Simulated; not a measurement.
# Y2Cl3: one candidate structure, part 2 of 3

Aim: relax Y2Cl3 from this start, A-type sesquioxide type (P-3m1, No. 164), and see where it ends.

DFT PBE, scalar-relativistic, plane waves, PAW. The steps go on from the part before.

**4. Relaxing cell and atoms (candidate A)**

input.yaml

```yaml
crystal:
  lattice:
    - [3.9814774746, 0.0, 0.0]
    - [-1.9907387373, 3.4480606376, 0.0]
    - [0.0, 0.0, 9.6615518686]
  atoms:
    - { symbol: "Y", position: [0.3333333333, 0.6666666667, 0.1458903177] }
    - { symbol: "Y", position: [0.6666666667, 0.3333333333, 0.8541096823] }
    - { symbol: Cl, position: [0.0, 0.0, 0.0] }
    - { symbol: Cl, position: [0.3333333333, 0.6666666667, 0.6902657457] }
    - { symbol: Cl, position: [0.6666666667, 0.3333333333, 0.3097342543] }
basis:
  ecutwfc: 420
kpoints:
  mp_grid: { grid: [12, 12, 4] }
hamiltonian:
  xc: pbe
scf:
  occupations: { method: gaussian, width: 0.1 }
output:
  forces: true
  stress: true
  eigenvalues: true
relax:
  adjacent_minimum: "off"
  f_tol: 0.01
  max_steps: 80
  cell: { stress_tol: 0.05 }
```

Started as:

```console
$ dft run input.yaml --threads 1 --pin off --max-ram 2560MiB --backend cpu --events-out ev --progress --plain --runs-dir out
```

What it wrote:

```text
Warning: RAYON_NUM_THREADS=1 ignored (pool sized by the plan → 1); use --threads N
[... 9 set-up lines as earlier in the session ...]
Crystal: 5 atoms, lattice volume = 132.637 Å³
Basis set: ecut = 420 eV, 2613 PW (Γ), exchange–correlation on 54×54×144 points (8 copies of the dense FFT grid, shifted against one another)
Bands: 27, of which v1, the nominal top of the filled ones, is band 22 counted from 1 (21 counted from 0)
[... 2 set-up lines as earlier in the session ...]
k-points: 69 of 576
[... 8 set-up lines as earlier in the session ...]
SCF iter   1: F=—  HF=-10944.044646 eV  |F-HF|=—  |Δ(HF+E_count)|=         —  Δρ=4.00e-3  dr2=2.89e-2  ethr=1.77e-3  ⟨swp⟩=6.4  Hψ=8238  notcnv=0
preconditioner: auto → LDOS  [metal: Δε(μ)=0.012 eV  Ē_g=7.320 eV  σ=0.100 eV  W_gap=0.07  n_scr=36 (ndim 8)  ℏωp=14.8 eV  f_vac=0.139  D(μ)=2.45/eV (n_scr^D=10)  β→1.0]
SCF iter   2: F=—  HF=-10944.041837 eV  |F-HF|=—  |Δ(HF+E_count)|=   2.81e-3  Δρ=1.75e-3  dr2=4.32e-3  ethr=6.72e-5  ⟨swp⟩=2.0  Hψ=3381  notcnv=0  defer=8
SCF iter   3: F=—  HF=-10944.041644 eV  |F-HF|=—  |Δ(HF+E_count)|=   1.93e-4  Δρ=6.81e-4  dr2=1.04e-3  ethr=1.00e-5  ⟨swp⟩=2.0  Hψ=2750  notcnv=0  defer=8
SCF iter   4: F=—  HF=-10944.041523 eV  |F-HF|=—  |Δ(HF+E_count)|=   1.22e-4  Δρ=3.31e-4  dr2=2.01e-4  ethr=2.43e-6  ⟨swp⟩=2.0  Hψ=2329  notcnv=0  defer=8
SCF iter   5: F=—  HF=-10944.041481 eV  |F-HF|=—  |Δ(HF+E_count)|=   4.20e-5  Δρ=9.09e-5  dr2=1.31e-5  ethr=4.69e-7  ⟨swp⟩=2.0  Hψ=2695  notcnv=0  defer=8
SCF iter   6: F=—  HF=-10944.041470 eV  |F-HF|=—  |Δ(HF+E_count)|=   1.04e-5  Δρ=2.21e-5  dr2=7.69e-7  ethr=3.04e-8  ⟨swp⟩=2.4  Hψ=3027  notcnv=0  defer=8
SCF iter   7: F=-10944.041470 eV  HF=-10944.041470 eV  |F-HF|=2.01e-8  |Δ(HF+E_count)|=   2.23e-7  Δρ=5.50e-6  dr2=4.08e-8  ethr=2.33e-10  ⟨swp⟩=9.7  Hψ=9062  notcnv=0
SCF 1 converged in 7 iterations: F = -10944.041470 eV  dr2 = 4.08e-8
relax step   1: F+E_penalty+E_count = -10944.04147036 eV  Δ(F+E_penalty+E_count) = +0.000e0 eV  max|allowed force component| = 4.293e-2 eV/Å  Δτ_max = 0.0000 Å  P = +0.004 GPa  Ω = 132.637 Å³  (7 SCF iters, dr2 threshold 1.00e-7 eV, accepted)
Crystal: 5 atoms, lattice volume = 130.936 Å³
Basis set: ecut = 420 eV, 2577 PW (Γ), exchange–correlation on 54×54×144 points (8 copies of the dense FFT grid, shifted against one another)
[... 2 set-up lines as earlier in the session ...]
iter 1 solved again at ethr=1.16e-4 eV; its pass at ethr=3.10e-3 eV (dr2=4.98e-2 eV) is discarded
SCF iter   1: F=—  HF=-10944.052022 eV  |F-HF|=—  |Δ(HF+E_count)|=         —  Δρ=4.26e-3  dr2=4.99e-2  ethr=1.16e-4  ⟨swp⟩=1.6  Hψ=10237  notcnv=0
preconditioner: auto → LDOS  [metal: Δε(μ)=0.055 eV  Ē_g=7.307 eV  σ=0.100 eV  W_gap=0.28  n_scr=36 (ndim 8)  ℏωp=14.9 eV  f_vac=0.125  D(μ)=2.21/eV (n_scr^D=4)  β→1.0]
SCF iter   2: F=—  HF=-10944.047771 eV  |F-HF|=—  |Δ(HF+E_count)|=   4.25e-3  Δρ=3.63e-3  dr2=3.44e-2  ethr=1.16e-4  ⟨swp⟩=2.0  Hψ=3585  notcnv=0
SCF iter   3: F=—  HF=-10944.037330 eV  |F-HF|=—  |Δ(HF+E_count)|=   1.04e-2  Δρ=5.99e-4  dr2=7.14e-4  ethr=7.99e-5  ⟨swp⟩=2.9  Hψ=3124  notcnv=0
SCF iter   4: F=—  HF=-10944.037220 eV  |F-HF|=—  |Δ(HF+E_count)|=   1.10e-4  Δρ=1.72e-4  dr2=8.18e-5  ethr=1.66e-6  ⟨swp⟩=2.0  Hψ=2372  notcnv=0
SCF iter   5: F=—  HF=-10944.037216 eV  |F-HF|=—  |Δ(HF+E_count)|=   3.98e-6  Δρ=5.34e-5  dr2=3.52e-6  ethr=1.90e-7  ⟨swp⟩=2.0  Hψ=3101  notcnv=0
SCF iter   6: F=-10944.037219 eV  HF=-10944.037219 eV  |F-HF|=3.18e-8  |Δ(HF+E_count)|=   2.59e-6  Δρ=1.22e-5  dr2=1.73e-7  ethr=8.98e-10  ⟨swp⟩=7.8  Hψ=9207  notcnv=0
SCF 2 converged in 6 iterations: F = -10944.037219 eV  dr2 = 1.73e-7
relax step   2: F+E_penalty+E_count = -10944.03721865 eV  Δ(F+E_penalty+E_count) = +4.252e-3 eV  max|allowed force component| = 1.383e-1 eV/Å  Δτ_max = 0.0654 Å  P = -0.533 GPa  Ω = 130.936 Å³  energy of the carried Pulay correction = +2.714e-5 eV  (6 SCF iters, dr2 threshold 3.86e-7 eV, rejected (line search))
Crystal: 5 atoms, lattice volume = 131.967 Å³
iter 1 solved again at ethr=5.15e-5 eV; its pass at ethr=3.10e-3 eV (dr2=2.21e-2 eV) is discarded
SCF iter   1: F=—  HF=-10944.050181 eV  |F-HF|=—  |Δ(HF+E_count)|=         —  Δρ=2.82e-3  dr2=2.13e-2  ethr=5.15e-5  ⟨swp⟩=1.9  Hψ=9396  notcnv=0
preconditioner: auto → LDOS  [metal: Δε(μ)=0.027 eV  Ē_g=7.349 eV  σ=0.100 eV  W_gap=0.15  n_scr=36 (ndim 8)  ℏωp=14.8 eV  f_vac=0.140  D(μ)=2.33/eV (n_scr^D=4)  β→1.0]
SCF iter   2: F=—  HF=-10944.048055 eV  |F-HF|=—  |Δ(HF+E_count)|=   2.13e-3  Δρ=2.32e-3  dr2=1.36e-2  ethr=4.96e-5  ⟨swp⟩=2.0  Hψ=3218  notcnv=0
SCF iter   3: F=—  HF=-10944.043912 eV  |F-HF|=—  |Δ(HF+E_count)|=   4.14e-3  Δρ=4.10e-4  dr2=3.60e-4  ethr=3.16e-5  ⟨swp⟩=3.0  Hψ=3201  notcnv=0
SCF iter   4: F=—  HF=-10944.043850 eV  |F-HF|=—  |Δ(HF+E_count)|=   6.17e-5  Δρ=1.18e-4  dr2=4.19e-5  ethr=8.38e-7  ⟨swp⟩=2.0  Hψ=2385  notcnv=0
SCF iter   5: F=—  HF=-10944.043842 eV  |F-HF|=—  |Δ(HF+E_count)|=   8.01e-6  Δρ=3.90e-5  dr2=1.95e-6  ethr=9.74e-8  ⟨swp⟩=2.0  Hψ=3141  notcnv=0
SCF iter   6: F=—  HF=-10944.043845 eV  |F-HF|=—  |Δ(HF+E_count)|=   2.26e-6  Δρ=8.65e-6  dr2=9.50e-8  ethr=4.52e-9  ⟨swp⟩=3.0  Hψ=3443  notcnv=0
SCF iter   7: F=—  HF=-10944.043845 eV  |F-HF|=—  |Δ(HF+E_count)|=   4.13e-8  Δρ=2.60e-6  dr2=8.56e-9  ethr=2.21e-10  ⟨swp⟩=2.0  Hψ=2737  notcnv=0
SCF iter   8: F=—  HF=-10944.043845 eV  |F-HF|=—  |Δ(HF+E_count)|=   4.11e-9  Δρ=7.62e-7  dr2=7.07e-10  ethr=1.99e-11  ⟨swp⟩=2.0  Hψ=2738  notcnv=0
SCF iter   9: F=—  HF=-10944.043845 eV  |F-HF|=—  |Δ(HF+E_count)|=  6.62e-10  Δρ=1.79e-7  dr2=5.09e-11  ethr=1.64e-12  ⟨swp⟩=2.3  Hψ=3220  notcnv=0
SCF iter  10: F=-10944.043845 eV  HF=-10944.043845 eV  |F-HF|=3.64e-12  |Δ(HF+E_count)|=  1.82e-11  Δρ=4.87e-8  dr2=2.97e-12  ethr=1.00e-12  ⟨swp⟩=4.4  Hψ=6340  notcnv=0
SCF 3 converged in 10 iterations: F = -10944.043845 eV  dr2 = 2.97e-12
relax step   3: F+E_penalty+E_count = -10944.04384459 eV  Δ(F+E_penalty+E_count) = -2.374e-3 eV  max|allowed force component| = 1.333e-2 eV/Å  Δτ_max = 0.0206 Å  P = -0.118 GPa  Ω = 131.967 Å³  energy of the carried Pulay correction = +1.064e-5 eV  (10 SCF iters, accepted)
Crystal: 5 atoms, lattice volume = 131.747 Å³
Basis set: ecut = 420 eV, 2589 PW (Γ), exchange–correlation on 54×54×144 points (8 copies of the dense FFT grid, shifted against one another)
iter 1 solved again at ethr=1.25e-6 eV; its pass at ethr=3.10e-3 eV (dr2=5.40e-4 eV) is discarded
SCF iter   1: F=—  HF=-10944.044179 eV  |F-HF|=—  |Δ(HF+E_count)|=         —  Δρ=5.70e-4  dr2=4.81e-4  ethr=1.25e-6  ⟨swp⟩=3.1  Hψ=11503  notcnv=0
preconditioner: auto → LDOS  [metal: Δε(μ)=0.019 eV  Ē_g=7.369 eV  σ=0.100 eV  W_gap=0.10  n_scr=36 (ndim 8)  ℏωp=14.8 eV  f_vac=0.141  D(μ)=2.36/eV (n_scr^D=4)  β→1.0]
SCF iter   2: F=—  HF=-10944.044113 eV  |F-HF|=—  |Δ(HF+E_count)|=   6.64e-5  Δρ=3.07e-4  dr2=1.51e-4  ethr=1.12e-6  ⟨swp⟩=2.0  Hψ=3219  notcnv=0
SCF iter   3: F=—  HF=-10944.044065 eV  |F-HF|=—  |Δ(HF+E_count)|=   4.73e-5  Δρ=7.30e-5  dr2=1.16e-5  ethr=3.51e-7  ⟨swp⟩=2.0  Hψ=3211  notcnv=0
SCF iter   4: F=—  HF=-10944.044057 eV  |F-HF|=—  |Δ(HF+E_count)|=   8.20e-6  Δρ=1.68e-5  dr2=5.36e-7  ethr=2.69e-8  ⟨swp⟩=2.0  Hψ=2383  notcnv=0
SCF iter   5: F=-10944.044057 eV  HF=-10944.044057 eV  |F-HF|=1.93e-8  |Δ(HF+E_count)|=   4.10e-8  Δρ=5.58e-6  dr2=4.58e-8  ethr=1.41e-10  ⟨swp⟩=6.6  Hψ=8517  notcnv=0
SCF 4 converged in 5 iterations: F = -10944.044057 eV  dr2 = 4.58e-8
relax step   4: F+E_penalty+E_count = -10944.04405714 eV  Δ(F+E_penalty+E_count) = -2.126e-4 eV  max|allowed force component| = 2.164e-2 eV/Å  Δτ_max = 0.0118 Å  P = +0.152 GPa  Ω = 131.747 Å³  energy of the carried Pulay correction = +1.416e-5 eV  (5 SCF iters, dr2 threshold 6.04e-8 eV, accepted)
Crystal: 5 atoms, lattice volume = 132.673 Å³
Basis set: ecut = 420 eV, 2601 PW (Γ), exchange–correlation on 54×54×144 points (8 copies of the dense FFT grid, shifted against one another)
iter 1 solved again at ethr=6.73e-6 eV; its pass at ethr=3.10e-3 eV (dr2=2.90e-3 eV) is discarded
SCF iter   1: F=—  HF=-10944.045202 eV  |F-HF|=—  |Δ(HF+E_count)|=         —  Δρ=8.44e-4  dr2=2.92e-3  ethr=6.73e-6  ⟨swp⟩=2.3  Hψ=10067  notcnv=0
preconditioner: auto → LDOS  [metal: Δε(μ)=0.007 eV  Ē_g=7.372 eV  σ=0.100 eV  W_gap=0.04  n_scr=36 (ndim 8)  ℏωp=14.8 eV  f_vac=0.146  D(μ)=2.36/eV (n_scr^D=4)  β→1.0]
SCF iter   2: F=—  HF=-10944.045216 eV  |F-HF|=—  |Δ(HF+E_count)|=   1.46e-5  Δρ=9.28e-4  dr2=2.77e-3  ethr=6.73e-6  ⟨swp⟩=2.0  Hψ=2758  notcnv=0
SCF iter   3: F=—  HF=-10944.044384 eV  |F-HF|=—  |Δ(HF+E_count)|=   8.32e-4  Δρ=1.08e-4  dr2=1.13e-5  ethr=6.44e-6  ⟨swp⟩=2.0  Hψ=2370  notcnv=0
SCF iter   4: F=—  HF=-10944.044379 eV  |F-HF|=—  |Δ(HF+E_count)|=   4.67e-6  Δρ=3.49e-5  dr2=1.70e-6  ethr=2.63e-8  ⟨swp⟩=2.0  Hψ=3220  notcnv=0
SCF iter   5: F=—  HF=-10944.044379 eV  |F-HF|=—  |Δ(HF+E_count)|=   9.20e-8  Δρ=1.05e-5  dr2=2.00e-7  ethr=3.95e-9  ⟨swp⟩=2.0  Hψ=3222  notcnv=0
SCF iter   6: F=-10944.044379 eV  HF=-10944.044379 eV  |F-HF|=5.11e-9  |Δ(HF+E_count)|=   2.89e-9  Δρ=3.31e-6  dr2=1.21e-8  ethr=1.73e-10  ⟨swp⟩=6.2  Hψ=7999  notcnv=0
SCF 5 converged in 6 iterations: F = -10944.044379 eV  dr2 = 1.21e-8
relax step   5: F+E_penalty+E_count = -10944.04437946 eV  Δ(F+E_penalty+E_count) = -3.223e-4 eV  max|allowed force component| = 2.675e-3 eV/Å  Δτ_max = 0.0140 Å  P = +0.033 GPa  Ω = 132.673 Å³  energy of the carried Pulay correction = -5.671e-7 eV  (6 SCF iters, dr2 threshold 7.43e-8 eV, accepted)
Crystal: 5 atoms, lattice volume = 133.292 Å³
iter 1 solved again at ethr=3.46e-6 eV; its pass at ethr=3.10e-3 eV (dr2=1.49e-3 eV) is discarded
SCF iter   1: F=—  HF=-10944.044861 eV  |F-HF|=—  |Δ(HF+E_count)|=         —  Δρ=6.42e-4  dr2=1.49e-3  ethr=3.46e-6  ⟨swp⟩=2.8  Hψ=10124  notcnv=0
preconditioner: auto → LDOS  [metal: Δε(μ)=0.007 eV  Ē_g=7.363 eV  σ=0.100 eV  W_gap=0.04  n_scr=36 (ndim 8)  ℏωp=14.7 eV  f_vac=0.149  D(μ)=2.37/eV (n_scr^D=4)  β→1.0]
SCF iter   2: F=—  HF=-10944.044893 eV  |F-HF|=—  |Δ(HF+E_count)|=   3.23e-5  Δρ=6.83e-4  dr2=1.49e-3  ethr=3.46e-6  ⟨swp⟩=2.3  Hψ=3122  notcnv=0
SCF iter   3: F=—  HF=-10944.044439 eV  |F-HF|=—  |Δ(HF+E_count)|=   4.54e-4  Δρ=7.71e-5  dr2=5.37e-6  ethr=3.46e-6  ⟨swp⟩=2.0  Hψ=2370  notcnv=0
SCF iter   4: F=—  HF=-10944.044435 eV  |F-HF|=—  |Δ(HF+E_count)|=   4.27e-6  Δρ=2.53e-5  dr2=8.82e-7  ethr=1.25e-8  ⟨swp⟩=2.0  Hψ=3226  notcnv=0
SCF iter   5: F=—  HF=-10944.044433 eV  |F-HF|=—  |Δ(HF+E_count)|=   1.90e-6  Δρ=7.33e-6  dr2=9.96e-8  ethr=2.05e-9  ⟨swp⟩=2.0  Hψ=3221  notcnv=0
SCF iter   6: F=—  HF=-10944.044433 eV  |F-HF|=—  |Δ(HF+E_count)|=   4.91e-9  Δρ=2.36e-6  dr2=6.55e-9  ethr=2.32e-10  ⟨swp⟩=2.0  Hψ=3213  notcnv=0
SCF iter   7: F=—  HF=-10944.044433 eV  |F-HF|=—  |Δ(HF+E_count)|=   3.47e-9  Δρ=7.39e-7  dr2=8.70e-10  ethr=1.52e-11  ⟨swp⟩=2.2  Hψ=2840  notcnv=0
SCF iter   8: F=—  HF=-10944.044433 eV  |F-HF|=—  |Δ(HF+E_count)|=  7.28e-11  Δρ=1.95e-7  dr2=5.09e-11  ethr=2.02e-12  ⟨swp⟩=2.0  Hψ=2725  notcnv=0
SCF iter   9: F=-10944.044433 eV  HF=-10944.044433 eV  |F-HF|=1.82e-12  |Δ(HF+E_count)|=  4.18e-11  Δρ=4.54e-8  dr2=3.39e-12  ethr=1.00e-12  ⟨swp⟩=4.1  Hψ=6069  notcnv=0
SCF 6 converged in 9 iterations: F = -10944.044433 eV  dr2 = 3.39e-12
relax step   6: F+E_penalty+E_count = -10944.04443265 eV  Δ(F+E_penalty+E_count) = -5.319e-5 eV  max|allowed force component| = 2.713e-3 eV/Å  Δτ_max = 0.0117 Å  P = -0.006 GPa  Ω = 133.292 Å³  energy of the carried Pulay correction = -1.035e-5 eV  (9 SCF iters, accepted)
Crystal: 5 atoms, lattice volume = 133.537 Å³
Basis set: ecut = 420 eV, 2625 PW (Γ), exchange–correlation on 54×54×144 points (8 copies of the dense FFT grid, shifted against one another)
iter 1 solved again at ethr=6.35e-7 eV; its pass at ethr=3.10e-3 eV (dr2=2.73e-4 eV) is discarded
SCF iter   1: F=—  HF=-10944.044525 eV  |F-HF|=—  |Δ(HF+E_count)|=         —  Δρ=2.87e-4  dr2=2.72e-4  ethr=6.35e-7  ⟨swp⟩=2.9  Hψ=10159  notcnv=0
preconditioner: auto → LDOS  [metal: Δε(μ)=0.007 eV  Ē_g=7.358 eV  σ=0.100 eV  W_gap=0.04  n_scr=36 (ndim 8)  ℏωp=14.7 eV  f_vac=0.150  D(μ)=2.37/eV (n_scr^D=4)  β→1.0]
SCF iter   2: F=—  HF=-10944.044532 eV  |F-HF|=—  |Δ(HF+E_count)|=   7.08e-6  Δρ=2.98e-4  dr2=2.80e-4  ethr=6.34e-7  ⟨swp⟩=2.4  Hψ=3195  notcnv=0
SCF iter   3: F=—  HF=-10944.044446 eV  |F-HF|=—  |Δ(HF+E_count)|=   8.59e-5  Δρ=3.29e-5  dr2=9.27e-7  ethr=6.34e-7  ⟨swp⟩=2.0  Hψ=2370  notcnv=0
SCF iter   4: F=—  HF=-10944.044438 eV  |F-HF|=—  |Δ(HF+E_count)|=   8.46e-6  Δρ=1.06e-5  dr2=1.50e-7  ethr=2.16e-9  ⟨swp⟩=2.0  Hψ=3228  notcnv=0
SCF iter   5: F=—  HF=-10944.044438 eV  |F-HF|=—  |Δ(HF+E_count)|=   2.91e-9  Δρ=2.96e-6  dr2=1.69e-8  ethr=3.48e-10  ⟨swp⟩=2.0  Hψ=3221  notcnv=0
SCF iter   6: F=—  HF=-10944.044438 eV  |F-HF|=—  |Δ(HF+E_count)|=   1.15e-9  Δρ=9.78e-7  dr2=1.22e-9  ethr=3.94e-11  ⟨swp⟩=2.0  Hψ=3201  notcnv=0
SCF iter   7: F=—  HF=-10944.044438 eV  |F-HF|=—  |Δ(HF+E_count)|=  5.80e-10  Δρ=3.25e-7  dr2=1.70e-10  ethr=2.83e-12  ⟨swp⟩=2.7  Hψ=3161  notcnv=0
SCF iter   8: F=-10944.044438 eV  HF=-10944.044438 eV  |F-HF|=7.28e-12  |Δ(HF+E_count)|=  2.36e-11  Δρ=8.11e-8  dr2=8.68e-12  ethr=1.00e-12  ⟨swp⟩=5.0  Hψ=6574  notcnv=0
SCF 7 converged in 8 iterations: F = -10944.044438 eV  dr2 = 8.68e-12
relax step   7: F+E_penalty+E_count = -10944.04443796 eV  Δ(F+E_penalty+E_count) = -5.317e-6 eV  max|allowed force component| = 1.635e-3 eV/Å  Δτ_max = 0.0056 Å  P = -0.006 GPa  Ω = 133.537 Å³  energy of the carried Pulay correction = -1.421e-5 eV  (8 SCF iters, accepted)
Initial wavefunctions: pseudopotential atomic-orbital guess (no wavefunctions were taken with the density)
iter 1 solved again at ethr=8.06e-8 eV; its pass at ethr=3.10e-3 eV (dr2=3.47e-5 eV) is discarded
SCF iter   1: F=—  HF=-10944.044460 eV  |F-HF|=—  |Δ(HF+E_count)|=         —  Δρ=1.20e-5  dr2=1.06e-8  ethr=8.06e-8  ⟨swp⟩=4.6  Hψ=14715  notcnv=0
preconditioner: auto → LDOS  [metal: Δε(μ)=0.007 eV  Ē_g=7.354 eV  σ=0.100 eV  W_gap=0.04  n_scr=36 (ndim 8)  ℏωp=14.7 eV  f_vac=0.149  D(μ)=2.37/eV (n_scr^D=4)  β→1.0]
SCF iter   2: F=—  HF=-10944.044456 eV  |F-HF|=—  |Δ(HF+E_count)|=   4.11e-6  Δρ=8.95e-7  dr2=3.33e-9  ethr=2.45e-11  ⟨swp⟩=3.2  Hψ=4377  notcnv=0
SCF iter   3: F=—  HF=-10944.044456 eV  |F-HF|=—  |Δ(HF+E_count)|=   1.04e-9  Δρ=6.27e-7  dr2=9.47e-10  ethr=7.73e-12  ⟨swp⟩=2.2  Hψ=2638  notcnv=0
SCF iter   4: F=-10944.044456 eV  HF=-10944.044456 eV  |F-HF|=9.09e-12  |Δ(HF+E_count)|=  5.89e-10  Δρ=1.28e-7  dr2=4.93e-11  ethr=1.00e-12  ⟨swp⟩=4.4  Hψ=7715  notcnv=0
SCF 8 converged in 4 iterations: F = -10944.044456 eV  dr2 = 4.93e-11
relax step   8: F+E_penalty+E_count = -10944.04445571 eV  Δ(F+E_penalty+E_count) = -1.775e-5 eV  max|allowed force component| = 1.644e-3 eV/Å  Δτ_max = 0.0000 Å  P = -0.006 GPa  Ω = 133.537 Å³  stress off target by 6.19e-3 GPa  SCF on the basis re-selected at this cell (its energy is not comparable with the rows above)  (4 SCF iters)
basis re-selected at this cell: Δ(F+E_penalty+E_count) = -1.775e-5 eV, ΔP = +0.000 GPa vs the last step (what re-selecting the basis moved, of the pressure what is left beyond the Pulay correction that the steps carried, after the strain that the cell walked since its last selection, with what the two solves' SCF thresholds leave and, on support functions, any second-order correction that the steps lacked; it is no measure of the basis error at this ecutwfc). This SCF's stress stands 6.19e-3 GPa from its target on what of the cell is left free (relax.cell.stress_tol is 5.00e-2 GPa) and its largest allowed force component is 1.64e-3 eV/Å (relax.f_tol is 1.00e-2 eV/Å): within both
SCF converged after 4 iterations
Free energy (F): -10944.044456 eV
Harris-Foulkes:  -10944.044456 eV  (|F-HF|=9.09e-12)
Internal energy: -10944.032623 eV  (E = F + TS)
E sigma→0 (E₀):  -10944.038539 eV
Entropy (-TS):   -0.011833 eV (-2.367 meV/atom)
Fermi energy:    8.457998 eV
--- Per-component energies (eV) ---
  E_band       = -329.125668
  E_kinetic    = 1102.837493
  E_local      = -3183.168502  (includes V_loc(G=0)·N_el)
  E_nonlocal   = 185.246655
  E_hartree    = 1216.311660
  E_xc         = -671.524684
  E_vxc        = -769.229280  (∫ρ·V_xc dr)
  E_paw        = -7628.998614  (= ΣΔE_a)
  E_vpaw       = -97.435873  (= ΣTr[D̂ρ^β])
  E_aug_tail   = 0.000273  (compensation charges beyond the density's cutoff)
  E_ewald      = -1964.736903
  E_smearing   = -0.011833  (= −TS)
  E_closure    = -0.000000  (closes the sum)
  Σ components = -10944.044456   (vs F -10944.044456, Δ=0.00e0)
--- Forces (eV/Å), atoms counted from 1 ---
  atom   1  Y      0.00000000    -0.00000000     0.00128378
  atom   2  Y      0.00000000     0.00000000    -0.00128378
  atom   3  Cl     0.00000000     0.00000000     0.00000000
  atom   4  Cl    -0.00000000     0.00000000     0.00164371
  atom   5  Cl    -0.00000000    -0.00000000    -0.00164371
  max |Σ_I F_I| component: 1.85e-17 eV/Å
--- Stress (GPa, compression-positive) ---
       -0.006187       0.000000       0.000000
        0.000000      -0.006187       0.000000
        0.000000       0.000000      -0.004642
  P = ⅓ Tr σ = -0.0057 GPa (-0.057 kbar)
--- Band table (eV; the first three rows and the last of 69) ---
  k-point 0: bands = ["-35.3776", "-35.3462", "-15.7494", "-15.4006", "-15.4006", "-15.3661", "-15.3661", "-15.3372", "-10.9186", "-9.0145", "-8.9875", "-0.1606", "0.5184", "0.5184", "2.1720", "2.9469", "2.9469", "3.0109", "3.1657", "3.1657", "8.0341", "8.0341", "8.1205", "8.8931", "9.3341", "9.6839", "9.6839"]
  k-point 1: bands = ["-35.3776", "-35.3462", "-15.7494", "-15.4006", "-15.4006", "-15.3661", "-15.3661", "-15.3373", "-10.9182", "-9.0347", "-8.9676", "-0.1715", "0.5182", "0.5182", "2.2841", "2.8889", "2.9553", "2.9553", "3.1569", "3.1569", "8.0359", "8.0359", "8.1487", "9.0340", "9.3548", "9.6862", "9.6862"]
  k-point 2: bands = ["-35.3776", "-35.3462", "-15.7493", "-15.4006", "-15.4006", "-15.3661", "-15.3661", "-15.3374", "-10.9179", "-9.0468", "-8.9557", "-0.1823", "0.5180", "0.5180", "2.4885", "2.6748", "2.9644", "2.9644", "3.1473", "3.1473", "8.0378", "8.0378", "8.1710", "9.2544", "9.3671", "9.6889", "9.6889"]
  k-point 68: bands = ["-35.3440", "-35.3440", "-15.7921", "-15.6149", "-15.6149", "-15.4946", "-15.3566", "-15.3566", "-10.6833", "-8.8563", "-8.8563", "0.1553", "0.1553", "0.5245", "2.1417", "2.1478", "2.4427", "2.4427", "2.7087", "2.7087", "8.3714", "8.3714", "8.7613", "10.4576", "10.5397", "10.5397", "11.0461"]
--- Relaxed structure (7 steps of the walk, 6 accepted, 1 SCFs on fresh bases) ---
  F+E_penalty+E_count = -10944.04445571 eV   max|allowed force component| = 1.644e-3 eV/Å   (the final SCF, on the basis selected at the relaxed cell)
  cell:  # Å, volume = 133.5370 Å³
    - [3.9578306605152545, 0.0, 0.0]
    - [-1.9789153302576272, 3.427581895883155, 4.166870558091457e-33]
    - [0.0, 1.1675675186144536e-32, 9.843658202790724]
  atoms:
    - { symbol: Y, position: [0.33333333333333337, 0.6666666666666667, 0.14503041937026326] }
    - { symbol: Y, position: [0.6666666666666666, 0.33333333333333337, 0.8549695806297368] }
    - { symbol: Cl, position: [-7.175888732564946e-36, -1.191583031697039e-34, -8.236092143148846e-84] }
    - { symbol: Cl, position: [0.33333333333333337, 0.6666666666666667, 0.6925806972006685] }
    - { symbol: Cl, position: [0.6666666666666666, 0.33333333333333337, 0.30741930279933144] }
```

Run time: 2 min. Hardware: 1 thread of Arm Neoverse V2, shared host; peak memory 0.49 GiB.

Relaxation path:

```
step  energy from step 1 (eV/cell)  largest force component (eV/Å)  pressure (GPa)  volume (Å³)
   1                        0.0000                          0.0429            0.00       132.64
   2                        0.0043                          0.1383           -0.53       130.94
   3                       -0.0024                          0.0133           -0.12       131.97
   4                       -0.0026                          0.0216            0.15       131.75
   5                       -0.0029                          0.0027            0.03       132.67
   6                       -0.0030                          0.0027           -0.01       133.29
   7                       -0.0030                          0.0016           -0.01       133.54
   8                       -0.0030                          0.0016           -0.01       133.54
```

Step 1 is the start. Step 8 repeats the geometry before it on a plane-wave basis chosen anew for that cell, so its energy need not be comparable with the rows above. Step 2 was tried and not accepted.

|  | before | after | change |
| --- | --- | --- | --- |
| a (Å) | 3.981 | 3.958 | -0.6 % |
| b (Å) | 3.981 | 3.958 | -0.6 % |
| c (Å) | 9.662 | 9.844 | +1.9 % |
| volume (Å³/atom) | 26.53 | 26.71 | +0.7 % |
| shortest distance (Å) | 2.696 | 2.694 | -0.1 % |
| space group (0.01 Å) | P-3m1 | P-3m1 | same |

The run keeps the 12 symmetry operations of the start, so it could not have lowered the symmetry.

(Continued in part 3 of 3.)
